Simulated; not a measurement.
What does this script print? It uses an electronic-structure code, Python API.

The script, `ch5o2sb_ip.py`:
```python
import dft
from ase import Atoms


def energy(molecule, charge=0, unpaired=0):
    calc = (
        molecule.calculation()
        .basis(gaussian="def2-SVPD")
        .functional("r2scan")
    )
    if charge:
        calc = calc.charge(charge)
    if unpaired:
        calc = calc.spin("collinear", total=unpaired)
    return calc.run().report["free_energy_ev"]

atoms = Atoms(["O", "C", "O", "Sb", "H", "H", "H", "H", "H"], positions=[
    (-0.4157, 1.2766, -1.148),
    (0.5707, 0.678, -0.4715),
    (0.2604, -0.6847, -0.3332),
    (-1.1128, -0.8742, 1.0661),
    (-0.4684, 0.9295, -2.0924),
    (0.7271, 1.1846, 0.5151),
    (1.5509, 0.7936, -1.0345),
    (-0.9941, -2.6213, 1.0463),
    (-0.0297, -0.7284, 2.4349),
])
system = dft.Crystal.molecule_from_ase(atoms)

parent = energy(system, 0, 0)
cation = energy(system, 1, 1)
print(f"E(N)   = {parent:.5f} eV")
print(f"E(N-1) = {cation:.5f} eV  (1 unpaired)")
print(f"vertical ionisation energy {cation - parent:.3f} eV")
anion = energy(system, -1, 1)
print(f"E(N+1) = {anion:.5f} eV  (1 unpaired)")
print(f"vertical electron affinity {parent - anion:.3f} eV" + ("" if anion < parent else " (unbound in this basis)"))
print(f"fundamental gap IP - EA = {cation + anion - 2 * parent:.3f} eV")
```

```console
$ python ch5o2sb_ip.py
E(N)   = -11745.40129 eV
E(N-1) = -11736.37864 eV  (1 unpaired)
vertical ionisation energy 9.023 eV
E(N+1) = -11744.76556 eV  (1 unpaired)
vertical electron affinity -0.636 eV (unbound in this basis)
fundamental gap IP - EA = 9.658 eV
```

At this unrelaxed geometry removing an electron costs 9.02 eV and an added one is unbound in this basis (by 0.64 eV).

Total energies depend on the basis set; only differences at equal settings carry meaning. The geometry is a force-field or estimated start, not a minimum of this method, and the basis set is short of its limit. All parts are taken at fixed geometry, without zero-point energy. At an unrelaxed start these energies can be a whole eV from those at the minimum, and a small affinity can change sign. def2 sets replace the cores of elements past krypton by effective core potentials. A negative electron affinity means that the anion is unbound here; its size hangs on the basis and tends to about zero as the basis grows, and so does its part in any gap built on it. Run time: 66 s on 1 thread of Arm Neoverse V2 (shared host), peak memory 0.39 GiB.
